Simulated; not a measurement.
**As3Ir: one candidate structure**

Where does As3Ir go from the start given, ReO3 type (Pm-3m, No. 221)?

Computed with an electronic-structure code (DFT PBE, scalar-relativistic, plane waves, PAW, unless a step's input says otherwise).

1 further run of the same task is left out (it didn't finish).

**1. The structure to begin with**

Symmetry: Pm-3m, No. 221, cubic system. Conventional cell: a = 4.403 Å, b = 4.403 Å, c = 4.403 Å, α = 90.00°, β = 90.00°, γ = 90.00°. As (site symmetry 4/mmm) has 2 Ir at 2.20 Å as nearest neighbours. Ir (site symmetry m-3m) is surrounded by 6 As at 2.20 Å.

As a file:

```cif
data_structure
_symmetry_space_group_name_H-M 'P 1'
_symmetry_Int_Tables_number 1
_cell_length_a 4.4033
_cell_length_b 4.4033
_cell_length_c 4.4033
_cell_angle_alpha 90.000
_cell_angle_beta 90.000
_cell_angle_gamma 90.000
_cell_volume 85.37
loop_
_atom_site_label
_atom_site_type_symbol
_atom_site_fract_x
_atom_site_fract_y
_atom_site_fract_z
_atom_site_occupancy
As1 As 0.50000 0.00000 0.00000 1
As2 As 0.00000 0.50000 0.00000 1
As3 As 0.00000 0.00000 0.50000 1
Ir1 Ir 0.00000 0.00000 0.00000 1
```

**2. Quick check of gap, pressure and forces**

input.yaml reads:

```yaml
crystal:
  lattice:
    - [4.4032514189, 0.0, 0.0]
    - [0.0, 4.4032514189, 0.0]
    - [0.0, 0.0, 4.4032514189]
  atoms:
    - { symbol: As, position: [0.5, 0.0, 0.0] }
    - { symbol: As, position: [0.0, 0.5, 0.0] }
    - { symbol: As, position: [0.0, 0.0, 0.5] }
    - { symbol: Ir, position: [0.0, 0.0, 0.0] }
basis:
  ecutwfc: 420
kpoints:
  mp_grid: { grid: [4, 4, 4] }
hamiltonian:
  xc: pbe
scf:
  occupations: { method: gaussian, width: 0.1 }
  lower_state_search: "off"
output:
  forces: true
  stress: true
  eigenvalues: true
```

On the command line:

```bash
$ dft run input.yaml --threads 1 --pin off --max-ram 2560MiB --backend cpu --events-out ev --progress --plain --runs-dir out
```

The log of the run, cut to the lines that bear on the results:

```text
Warning: RAYON_NUM_THREADS=1 ignored (pool sized by the plan → 1); use --threads N
[...]
Pseudopotentials: kind: paw
Pseudopotential: As, paw, valence charge 15, recommended cutoff 420 eV (normal), As.paw
Pseudopotential: Ir, paw, valence charge 17, recommended cutoff 420 eV (normal), Ir.paw
Functional definition: PBE
[...]
Crystal: 4 atoms, lattice volume = 85.373 Å³
Basis set: ecut = 420 eV, 1743 PW (Γ), exchange–correlation on 60×60×60 points (8 copies of the dense FFT grid, shifted against one another)
Bands: 38, of which v1, the nominal top of the filled ones, is band 31 counted from 1 (30 counted from 0)
Symmetry: 48 space group operations
Space group: Pm-3m (ITA 221), of the structure as read, at distance tolerance 4.4e-5 Å
[...]
SCF converged after 8 iterations
Free energy (F): -26496.976947 eV
[...]
E sigma→0 (E₀):  -26496.975167 eV
Entropy (-TS):   -0.003559 eV (-0.890 meV/atom)
Fermi energy:    11.792241 eV
[...]
--- Forces (eV/Å), atoms counted from 1 ---
  atom   1  As     0.00000000    -0.00000000     0.00000000
  atom   2  As    -0.00000000    -0.00000000     0.00000000
  atom   3  As    -0.00000000    -0.00000000    -0.00000000
  atom   4  Ir    -0.00000000     0.00000000    -0.00000000
[...]
--- Stress (GPa, compression-positive) ---
       43.586238      -0.000000       0.000000
        0.000000      43.586238       0.000000
        0.000000       0.000000      43.586238
  P = ⅓ Tr σ = 43.5862 GPa (435.862 kbar)
--- Band table (eV; the first three rows and the last of 10) ---
[...]
```

It took 1.9 s on 1 thread of Arm Neoverse V2, shared host; peak memory 0.33 GiB.

From the probe: pressure 43.6 GPa, largest force 0.00 eV/Å, gap on this mesh none (metal). With stress or forces this large, a rough relaxation on a coarse mesh goes ahead of the careful one.

(Part 1 of 3 ends here.)
